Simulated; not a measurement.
# Th3N4 (R-3m): a vacancy on Th and a vacancy on N, part 2 of 3

Aim: put a vacancy on Th and a vacancy on N into a supercell of Th3N4 (R-3m) with 28 atoms, relax the atoms and find what it costs and how the neighbours respond.

DFT PBEsol, scalar-relativistic, plane waves, PAW. Earlier steps stand in the parts before.

## (3) The perfect crystal in the supercell of 28 atoms

input.yaml

```yaml
crystal:
  lattice:
    - [-7.7076391099, 0.0, 0.0]
    - [-3.8538195549, -6.6750112723, -1.2e-09]
    - [-3.8538195549, -2.2250037591, 8.9738331539]
  atoms:
    - { symbol: Th, position: [0.5, 0.5, 0.0] }
    - { symbol: Th, position: [0.0, 0.5, 0.0] }
    - { symbol: Th, position: [0.5, 0.0, 0.0] }
    - { symbol: Th, position: [0.0, 0.0, 0.0] }
    - { symbol: Th, position: [0.2776873631, 0.2776873631, 0.6669379108] }
    - { symbol: Th, position: [0.7776873631, 0.2776873631, 0.6669379108] }
    - { symbol: Th, position: [0.2776873631, 0.7776873631, 0.6669379108] }
    - { symbol: Th, position: [0.7776873631, 0.7776873631, 0.6669379108] }
    - { symbol: Th, position: [0.7223126369, 0.7223126369, 0.3330620892] }
    - { symbol: Th, position: [0.2223126369, 0.7223126369, 0.3330620892] }
    - { symbol: Th, position: [0.7223126369, 0.2223126369, 0.3330620892] }
    - { symbol: Th, position: [0.2223126369, 0.2223126369, 0.3330620892] }
    - { symbol: "N", position: [0.3676031031, 0.3676031031, 0.3971906907] }
    - { symbol: "N", position: [0.8676031031, 0.3676031031, 0.3971906907] }
    - { symbol: "N", position: [0.3676031031, 0.8676031031, 0.3971906907] }
    - { symbol: "N", position: [0.8676031031, 0.8676031031, 0.3971906907] }
    - { symbol: "N", position: [0.6323968969, 0.6323968969, 0.6028093093] }
    - { symbol: "N", position: [0.1323968969, 0.6323968969, 0.6028093093] }
    - { symbol: "N", position: [0.6323968969, 0.1323968969, 0.6028093093] }
    - { symbol: "N", position: [0.1323968969, 0.1323968969, 0.6028093093] }
    - { symbol: "N", position: [0.1229863169, 0.1229863169, 0.1310410494] }
    - { symbol: "N", position: [0.6229863169, 0.1229863169, 0.1310410494] }
    - { symbol: "N", position: [0.1229863169, 0.6229863169, 0.1310410494] }
    - { symbol: "N", position: [0.6229863169, 0.6229863169, 0.1310410494] }
    - { symbol: "N", position: [0.8770136831, 0.8770136831, 0.8689589506] }
    - { symbol: "N", position: [0.3770136831, 0.8770136831, 0.8689589506] }
    - { symbol: "N", position: [0.8770136831, 0.3770136831, 0.8689589506] }
    - { symbol: "N", position: [0.3770136831, 0.3770136831, 0.8689589506] }
basis:
  ecutwfc: 420
  xc_grid: 2
kpoints:
  mp_grid: { grid: [2, 2, 2], shift: [0.0, 0.0, 0.0] }
hamiltonian:
  xc: pbesol
scf:
  occupations: { method: gaussian, width: 0.02 }
output:
  forces: true
  stress: true
  eigenvalues: true
```

Run with:

```console
$ dft run input.yaml --threads 8 --pin off --max-ram 14336MiB --backend cpu --events-out ev --progress --plain --runs-dir out
```

The log of the run:

```text
Warning: RAYON_NUM_THREADS=8 ignored (pool sized by the plan → 8); use --threads N
Engine: dft, x86_64-unknown-linux-gnu
Pseudopotentials: kind: paw
Pseudopotential: Th, paw, valence charge 12, recommended cutoff 420 eV (normal), Th.paw
Pseudopotential: N, paw, valence charge 5, recommended cutoff 420 eV (normal), N.paw
Functional definition: PBEsol
  exchange = pbesol_x
  correlation = pbesol_c
Crystal: 28 atoms, lattice volume = 461.691 Å³
Basis set: ecut = 420 eV, 9011 PW (Γ), exchange–correlation on 108×108×144 points (8 copies of the dense FFT grid, shifted against one another)
Bands: 140, of which v1, the nominal top of the filled ones, is band 112 counted from 1 (111 counted from 0)
Symmetry: 48 space group operations
Space group: R-3m (ITA 166), of the structure as read, at distance tolerance 7.7e-5 Å
k-points: 4 of 8
Non-local potential: Th, projectors of the file, l = 0: 3, l = 1: 2, l = 2: 2, l = 3: 3
Non-local potential: N, projectors of the file, l = 0: 2, l = 1: 2, l = 2: 1
PAW form: soft (Blöchl's): semilocal exchange-correlation on the pseudo side does not see the compensation charge
PAW frozen core: Th, regenerated for the run's functional, and the local potential with it (the file was generated under x = pbe(κ = 0.804, μ = 0.2195149727645171), c = pbe(β = 0.06672455060314922))
PAW frozen core: N, regenerated for the run's functional, and the local potential with it (the file was generated under x = pbe(κ = 0.804, μ = 0.2195149727645171), c = pbe(β = 0.06672455060314922))
PAW one-centre angular grid: Th, 590 points (default); XC on 64 Gauss nodes
PAW one-centre angular grid: N, 110 points (default); XC on 64 Gauss nodes
Initial density: superposition of atomic densities (neutral atoms: chi_scale 0, normalization atom), corrected by the library's trained network
Initial wavefunctions: pseudopotential atomic-orbital guess
Functional: x = pbesol(κ = 0.804, μ = 0.12345679012345678), c = pbesol(β = 0.046)
SCF iter   1: F=—  HF=-162776.334355 eV  |F-HF|=—  |Δ(HF+E_count)|=         —  Δρ=1.23e-2  dr2=7.54e-1  ethr=1.77e-3  ⟨swp⟩=5.5  Hψ=2343  notcnv=0  defer=21
preconditioner: auto → Resta (q_TF=auto, 2.418 Å⁻¹)  ε∞=5.5  [insulator: Δε(μ)=1.498 eV  Ē_g=11.479 eV  σ=0.020 eV  W_gap=1.00  n_scr=96 (ndim 8)  ℏωp=24.4 eV  f_vac=0.000  D(μ)=0.00/eV (n_scr^D=0)  ε∞_Penn≈5.5]
SCF iter   2: F=—  HF=-162776.206420 eV  |F-HF|=—  |Δ(HF+E_count)|=   1.28e-1  Δρ=3.88e-3  dr2=6.49e-2  ethr=3.37e-4  ⟨swp⟩=3.0  Hψ=937  notcnv=0  defer=87
SCF iter   3: F=—  HF=-162776.196601 eV  |F-HF|=—  |Δ(HF+E_count)|=   9.82e-3  Δρ=1.53e-3  dr2=4.95e-3  ethr=2.90e-5  ⟨swp⟩=2.2  Hψ=755  notcnv=0  defer=47
automatic band count: iteration 3 solves 130 bands in place of 140: the levels show a gap, and the empty bands left out lie too high to hold charge; the band table lists the bands solved (type scf.n_extra_bands for more)
SCF iter   4: F=—  HF=-162776.198704 eV  |F-HF|=—  |Δ(HF+E_count)|=   2.10e-3  Δρ=5.69e-4  dr2=1.77e-3  ethr=2.21e-6  ⟨swp⟩=2.0  Hψ=836  notcnv=0  defer=47
SCF iter   5: F=—  HF=-162776.198445 eV  |F-HF|=—  |Δ(HF+E_count)|=   2.60e-4  Δρ=1.16e-4  dr2=4.48e-5  ethr=7.89e-7  ⟨swp⟩=2.0  Hψ=695  notcnv=0  defer=47
SCF iter   6: F=—  HF=-162776.198303 eV  |F-HF|=—  |Δ(HF+E_count)|=   1.41e-4  Δρ=1.98e-5  dr2=2.26e-6  ethr=2.00e-8  ⟨swp⟩=2.5  Hψ=837  notcnv=0  defer=47
SCF iter   7: F=—  HF=-162776.198304 eV  |F-HF|=—  |Δ(HF+E_count)|=   1.56e-7  Δρ=4.88e-6  dr2=1.64e-7  ethr=1.01e-9  ⟨swp⟩=2.0  Hψ=681  notcnv=0  defer=47
SCF iter   8: F=-162776.198304 eV  HF=-162776.198304 eV  |F-HF|=1.72e-9  |Δ(HF+E_count)|=   3.86e-8  Δρ=1.25e-6  dr2=1.09e-8  ethr=4.46e-11  ⟨swp⟩=12.0  Hψ=2292  notcnv=0
SCF 1 converged in 8 iterations: F = -162776.198304 eV  dr2 = 1.09e-8
SCF converged after 8 iterations
Free energy (F): -162776.198304 eV
Harris-Foulkes:  -162776.198304 eV  (|F-HF|=1.72e-9)
Internal energy: -162776.198304 eV  (E = F + TS)
E sigma→0 (E₀):  -162776.198304 eV
Fermi energy:    14.693530 eV
--- Per-component energies (eV) ---
  E_band       = 520.734646
  E_kinetic    = 4818.032135
  E_local      = -6280.487871  (includes V_loc(G=0)·N_el)
  E_nonlocal   = 2657.378911
  E_hartree    = 1786.945739
  E_xc         = -5606.858860
  E_vxc        = -3377.868062  (∫ρ·V_xc dr)
  E_paw        = -144440.384909  (= ΣΔE_a)
  E_vpaw       = -870.211724  (= ΣTr[D̂ρ^β])
  E_aug_tail   = 0.001443  (compensation charges beyond the density's cutoff)
  E_ewald      = -15712.922416
  E_core_change = 2.097524  (= ΣΔE_core)
  E_smearing   = -0.000000  (= −TS)
  E_closure    = -0.000000  (closes the sum)
  Σ components = -162776.198304   (vs F -162776.198304, Δ=0.00e0)
--- Forces (eV/Å), atoms counted from 1 ---
  atom   1  Th    -0.00000000     0.00000000    -0.00000000
  atom   2  Th    -0.00000000    -0.00000000     0.00000000
  atom   3  Th     0.00000000     0.00000000    -0.00000000
  atom   4  Th     0.00000000    -0.00000000    -0.00000000
  atom   5  Th     0.00000000    -0.00000000     0.00273352
  atom   6  Th     0.00000000    -0.00000000     0.00273352
  atom   7  Th     0.00000000    -0.00000000     0.00273352
  atom   8  Th     0.00000000    -0.00000000     0.00273352
  atom   9  Th    -0.00000000     0.00000000    -0.00273352
  atom  10  Th    -0.00000000     0.00000000    -0.00273352
  atom  11  Th    -0.00000000     0.00000000    -0.00273352
  atom  12  Th    -0.00000000     0.00000000    -0.00273352
  atom  13  N      0.00000000    -0.00000000     0.01578251
  atom  14  N      0.00000000    -0.00000000     0.01578251
  atom  15  N      0.00000000    -0.00000000     0.01578251
  atom  16  N      0.00000000    -0.00000000     0.01578251
  atom  17  N     -0.00000000     0.00000000    -0.01578251
  atom  18  N     -0.00000000     0.00000000    -0.01578251
  atom  19  N     -0.00000000     0.00000000    -0.01578251
  atom  20  N     -0.00000000     0.00000000    -0.01578251
  atom  21  N     -0.00000000     0.00000000    -0.00030868
  atom  22  N     -0.00000000     0.00000000    -0.00030868
  atom  23  N     -0.00000000     0.00000000    -0.00030868
  atom  24  N     -0.00000000     0.00000000    -0.00030868
  atom  25  N      0.00000000    -0.00000000     0.00030868
  atom  26  N      0.00000000    -0.00000000     0.00030868
  atom  27  N      0.00000000    -0.00000000     0.00030868
  atom  28  N      0.00000000    -0.00000000     0.00030868
  max |Σ_I F_I| component: 1.70e-16 eV/Å
--- Stress (GPa, compression-positive) ---
        0.057281      -0.000000      -0.000000
       -0.000000       0.057281       0.000000
       -0.000000       0.000000      -0.000842
  P = ⅓ Tr σ = 0.0379 GPa (0.379 kbar)
--- Band table (eV) ---
  k-point 0: bands = ["-23.8454", "-23.7576", "-23.7576", "-23.7576", "-23.6013", "-23.5181", "-23.4953", "-23.4953", "-23.4953", "-23.4620", "-23.4620", "-23.4620", "-4.0411", "-4.0411", "-4.0411", "-3.8419", "-3.8419", "-3.8419", "-3.3587", "-3.1881", "-3.1881", "-3.1881", "-3.1051", "-2.3806", "-2.3806", "-2.3806", "-2.0162", "-2.0162", "-2.0162", "-1.6168", "-1.6168", "-1.6168", "-1.6091", "-1.6091", "-1.6091", "-1.5764", "-1.5764", "-1.5764", "-1.5399", "-1.5399", "-1.5399", "-1.4733", "-1.4733", "-1.4377", "-1.4377", "-1.2168", "-1.2168", "-1.0363", "1.1692", "1.2427", "1.6473", "1.6473", "1.6473", "2.9331", "3.0927", "3.0927", "3.0927", "3.3778", "3.4562", "3.4562", "3.4562", "4.3892", "4.3892", "4.3892", "9.5826", "9.5826", "9.5826", "10.4883", "10.4883", "10.7292", "10.9675", "10.9675", "11.1852", "11.1852", "11.1852", "11.2606", "11.2606", "11.2606", "11.5281", "11.6073", "11.6150", "11.6150", "11.6150", "11.7172", "11.7172", "11.9307", "11.9307", "11.9307", "12.2966", "12.2966", "12.2966", "12.6501", "12.6501", "12.6501", "12.9860", "12.9860", "13.0665", "13.0665", "13.0665", "13.1083", "13.1083", "13.1083", "13.2455", "13.2455", "13.2455", "13.4328", "13.4328", "13.4328", "13.4755", "13.4755", "13.4755", "13.5127", "15.4998", "15.4998", "15.4998", "15.9378", "16.2495", "16.4181", "16.4181", "16.7756", "16.7756", "16.7756", "17.0435", "17.0435", "17.0435", "17.1275", "17.2027", "17.2027", "17.3104", "17.3104"]
  k-point 1: bands = ["-23.8419", "-23.7578", "-23.7578", "-23.7578", "-23.6147", "-23.5082", "-23.4941", "-23.4941", "-23.4941", "-23.4632", "-23.4632", "-23.4632", "-3.9417", "-3.9417", "-3.9417", "-3.8931", "-3.8931", "-3.8931", "-3.6628", "-3.3662", "-3.3662", "-3.3662", "-2.4168", "-2.0420", "-2.0420", "-2.0420", "-1.9225", "-1.9225", "-1.9225", "-1.9035", "-1.9035", "-1.9035", "-1.8576", "-1.8576", "-1.8576", "-1.6499", "-1.5216", "-1.5216", "-1.4393", "-1.4393", "-1.4393", "-1.3980", "-1.3980", "-1.3980", "-1.3574", "-1.3574", "-1.2489", "-1.2489", "1.2071", "1.5302", "1.5302", "1.5302", "1.9275", "2.2552", "2.9507", "2.9507", "2.9507", "3.5826", "3.9399", "3.9399", "3.9399", "4.0909", "4.0909", "4.0909", "10.2536", "10.2536", "10.2536", "10.5562", "10.5847", "10.5847", "10.5847", "10.6483", "10.6483", "10.7810", "10.7810", "10.9931", "10.9931", "10.9931", "11.1272", "11.2896", "11.2896", "11.2896", "11.6625", "11.6625", "12.4224", "12.4224", "12.4224", "12.4786", "12.6275", "12.6275", "12.6275", "12.7680", "12.7680", "12.7680", "12.8444", "12.8444", "12.8444", "12.8461", "12.8461", "12.8461", "12.9576", "13.0447", "13.0447", "13.0447", "13.0972", "13.0972", "13.4653", "13.4653", "13.4653", "13.6372", "13.6372", "13.6372", "15.8280", "15.8280", "15.8280", "16.1327", "16.5054", "16.5054", "16.5054", "16.5943", "16.5943", "16.8170", "16.9543", "16.9957", "16.9957", "16.9957", "17.0089", "17.0089", "17.4394", "17.4395"]
  k-point 2: bands = ["-23.8012", "-23.8012", "-23.7577", "-23.7577", "-23.5543", "-23.5543", "-23.4956", "-23.4956", "-23.4852", "-23.4852", "-23.4619", "-23.4619", "-3.8114", "-3.8114", "-3.6573", "-3.6573", "-3.5306", "-3.5306", "-3.1910", "-3.1910", "-3.0726", "-3.0726", "-2.6276", "-2.6276", "-2.5633", "-2.5633", "-2.4497", "-2.4497", "-2.3553", "-2.3553", "-2.0510", "-2.0510", "-1.9112", "-1.9112", "-1.7811", "-1.7811", "-1.7680", "-1.7680", "-1.5219", "-1.5219", "-1.4813", "-1.4813", "-1.4104", "-1.4104", "-1.3780", "-1.3780", "-1.2398", "-1.2398", "2.3466", "2.3466", "2.5207", "2.5207", "2.5563", "2.5563", "2.9729", "2.9729", "3.0164", "3.0164", "3.5401", "3.5401", "3.7797", "3.7797", "3.9328", "3.9328", "10.2678", "10.2678", "10.3821", "10.3821", "10.6028", "10.6028", "11.0660", "11.0660", "11.1426", "11.1426", "11.2988", "11.2988", "11.3796", "11.3796", "11.3863", "11.3863", "11.5378", "11.5378", "11.7347", "11.7347", "11.8051", "11.8051", "12.0244", "12.0244", "12.0256", "12.0256", "12.1942", "12.1942", "12.1961", "12.1961", "12.4158", "12.4158", "12.6190", "12.6190", "12.8243", "12.8243", "13.0098", "13.0098", "13.0674", "13.0674", "13.1847", "13.1847", "13.2412", "13.2412", "13.4325", "13.4325", "13.7270", "13.7270", "15.7350", "15.7350", "16.1646", "16.1646", "16.3158", "16.3158", "16.5150", "16.5150", "16.8197", "16.8197", "17.0348", "17.0348", "17.1209", "17.1209", "17.2174", "17.2174", "17.2646", "17.2646"]
  k-point 3: bands = ["-23.8005", "-23.8005", "-23.7579", "-23.7579", "-23.5575", "-23.5575", "-23.4943", "-23.4943", "-23.4827", "-23.4827", "-23.4630", "-23.4630", "-3.7770", "-3.7770", "-3.7164", "-3.7164", "-3.4986", "-3.4986", "-3.1652", "-3.1652", "-3.1095", "-3.1095", "-2.7963", "-2.7963", "-2.5277", "-2.5277", "-2.4318", "-2.4318", "-2.1915", "-2.1915", "-2.0407", "-2.0407", "-1.8043", "-1.8043", "-1.7465", "-1.7465", "-1.7385", "-1.7385", "-1.6157", "-1.6157", "-1.6109", "-1.6109", "-1.4607", "-1.4607", "-1.3311", "-1.3311", "-1.2363", "-1.2363", "2.1548", "2.1548", "2.4720", "2.4720", "2.7732", "2.7732", "3.0595", "3.0595", "3.1195", "3.1195", "3.4032", "3.4032", "3.6764", "3.6764", "3.9984", "3.9984", "10.3278", "10.3278", "10.6913", "10.6913", "10.8449", "10.8449", "10.9642", "10.9642", "10.9963", "10.9963", "11.0606", "11.0606", "11.1700", "11.1700", "11.2794", "11.2794", "11.4308", "11.4308", "11.5563", "11.5563", "11.9020", "11.9020", "12.1316", "12.1316", "12.1430", "12.1430", "12.3184", "12.3184", "12.3619", "12.3619", "12.3776", "12.3776", "12.6195", "12.6195", "12.6545", "12.6545", "13.0198", "13.0198", "13.0409", "13.0409", "13.1374", "13.1374", "13.2153", "13.2153", "13.4539", "13.4539", "13.8871", "13.8871", "15.9243", "15.9243", "16.1306", "16.1306", "16.3034", "16.3034", "16.5106", "16.5106", "16.6913", "16.6913", "16.8269", "16.8269", "16.8814", "16.8814", "17.3246", "17.3246", "17.3291", "17.3291"]
```

It took 3.5 s on 8 threads of Intel Xeon Platinum 8259CL at 2.50GHz (Skylake/Cascade Lake), shared host; peak memory 1.8 GiB.

In short: volume 16.489 Å³/atom, pressure 0.04 GPa, mesh gap 1.61 eV.

## (4) Charge 0, atoms relaxed

Changes to input.yaml since step 3:

```diff
@@ -6,3 +6,2 @@
   atoms:
-    - { symbol: Th, position: [0.5, 0.5, 0.0] }
     - { symbol: Th, position: [0.0, 0.5, 0.0] }
@@ -27,9 +26,21 @@
     - { symbol: "N", position: [0.1229863169, 0.1229863169, 0.1310410494] }
-    - { symbol: "N", position: [0.6229863169, 0.1229863169, 0.1310410494] }
-    - { symbol: "N", position: [0.1229863169, 0.6229863169, 0.1310410494] }
-    - { symbol: "N", position: [0.6229863169, 0.6229863169, 0.1310410494] }
+    - { symbol: "N", position: [0.1267482074, 0.6250458785, 0.1274453953], spin: 0.2 }
+    - { symbol: "N", position: [0.620637989, 0.6221961031, 0.1331806825], spin: 0.2 }
     - { symbol: "N", position: [0.8770136831, 0.8770136831, 0.8689589506] }
-    - { symbol: "N", position: [0.3770136831, 0.8770136831, 0.8689589506] }
-    - { symbol: "N", position: [0.8770136831, 0.3770136831, 0.8689589506] }
-    - { symbol: "N", position: [0.3770136831, 0.3770136831, 0.8689589506] }
+    - { symbol: "N", position: [0.3737839914, 0.8844717766, 0.8660647327], spin: 0.2 }
+    - { symbol: "N", position: [0.8834799862, 0.3770816169, 0.8738519451], spin: 0.2 }
+    - { symbol: "N", position: [0.3760074978, 0.3823397412, 0.8686956744], spin: 0.2 }
+  host:
+    lattice:
+      - [1.9269097775, 1.1125018771, 8.9738331545]
+      - [-1.9269097775, 1.1125018771, 8.9738331545]
+      - [0.0, -2.2250037591, 8.9738331539]
+    atoms:
+      - { symbol: Th, position: [0.0, 0.0, 0.0] }
+      - { symbol: Th, position: [0.2223126369, 0.2223126369, 0.2223126369] }
+      - { symbol: Th, position: [0.7776873631, 0.7776873631, 0.7776873631] }
+      - { symbol: "N", position: [0.1323968969, 0.1323968969, 0.1323968969] }
+      - { symbol: "N", position: [0.8676031031, 0.8676031031, 0.8676031031] }
+      - { symbol: "N", position: [0.3770136831, 0.3770136831, 0.3770136831] }
+      - { symbol: "N", position: [0.6229863169, 0.6229863169, 0.6229863169] }
 basis:
@@ -43,5 +54,18 @@
   occupations: { method: gaussian, width: 0.02 }
+  lower_state_search: "off"
 output:
   forces: true
-  stress: true
+  stress: false
   eigenvalues: true
+  populations: true
+  charged_corrections: { defect_position: [0.5, 0.5, 0.0] }
+  write_density: true
+  write_potential: true
+  elf: true
+  volumetric_format: npy
+magnetization:
+  spin_polarized: true
+relax:
+  adjacent_minimum: "off"
+  f_tol: 0.03
+  max_steps: 40
```

Run with:

```console
$ dft run input.yaml --threads 8 --pin off --max-ram 14336MiB --backend cpu --events-out ev --progress --plain --runs-dir out
```

The log of the run (excerpt; [...] marks lines left out):

```text
Warning: RAYON_NUM_THREADS=8 ignored (pool sized by the plan → 8); use --threads N
Th: projections on atomic orbitals take those of the free atom [Xe 4f14 5d10] 5f0 6s2 6p6 6d2 7s2, of charge +0.00 (hamiltonian.pseudopotentials.projection_atoms); the dataset's partial waves leave at most 9.8e-5 of an orbital's norm unspanned inside its sphere
[...]
[... 2 set-up lines as earlier in the session ...]
[...]
Starting moments: Σ|m| = 1 μB on 5 of 26 sites; this step starts from the density that it was given
[...]
spin=Collinear: Kerker preconditioning applied to the charge; magnetization (m = ρ↑ − ρ↓) channel mixes plain (no charge-response kernel on spin).
[...]
SCF iter   7: F=—  HF=-149332.085012 eV  |F-HF|=—  |Δ(HF+E_count)|=   1.56e-3  Δρ=2.23e-4 (↑2.23e-4 ↓2.12e-4)  dr2=1.42e-3  dr2_m=4.13e-5  M=0.407 μB ∫|m|=0.456 μB  β_m=0.73  ethr=8.11e-6  ⟨swp⟩=2.0  Hψ=2194  notcnv=0  defer=332
```

## (5) The log goes on: V_Th+V_N, charge +0, atoms relaxed at the host's cell

The log, continued (excerpt; [...] marks lines left out):

```text
SCF iter   8: F=—  HF=-149332.085103 eV  |F-HF|=—  |Δ(HF+E_count)|=   9.13e-5  Δρ=1.40e-4 (↑1.35e-4 ↓1.40e-4)  dr2=5.92e-4  dr2_m=3.05e-6  M=0.398 μB ∫|m|=0.441 μB  β_m=0.72  ethr=6.84e-7  ⟨swp⟩=2.0  Hψ=2619  notcnv=0  defer=332
[...]
relax step   2: F+E_penalty+E_count = -149332.08512174 eV  Δ(F+E_penalty+E_count) = -2.344e0 eV  max|allowed force component| = 9.679e-1 eV/Å  Δτ_max = 0.1950 Å  (12 SCF iters, dr2 threshold 1.00e-4 eV, accepted)
[...]
WARN: the starting moments were not kept: the SCF closed with an absolute magnetisation of 2.0e-2 μB, where they sum to 1 μB in size (5 sites). That is at most 0.1 of that sum. Measured as dr2_m measures the in/out step, that magnetisation stands 2.2e-5 eV from none, at or under the [...]
relax step   5: F+E_penalty+E_count = -149333.06619359 eV  Δ(F+E_penalty+E_count) = -1.409e-1 eV  max|allowed force component| = 8.075e-2 eV/Å  Δτ_max = 0.1318 Å  (6 SCF iters, dr2 threshold 1.00e-4 eV, accepted)
[...]
relax step   6: F+E_penalty+E_count = -149333.06973007 eV  Δ(F+E_penalty+E_count) = -3.536e-3 eV  max|allowed force component| = 2.848e-2 eV/Å  Δτ_max = 0.0233 Å  (9 SCF iters, accepted)
SCF converged after 9 iterations
Magnetization: 0.0000 μB (103.5000 up, 103.5000 down)
Absolute magnetization: 0.0000 μB (∫|ρ↑−ρ↓|, with the PAW one-centre terms)
Spin contamination: 0.0000 ħ² per cell (⟨S²⟩ above its minimum at these occupations)
```

[end of part 2 of 3]
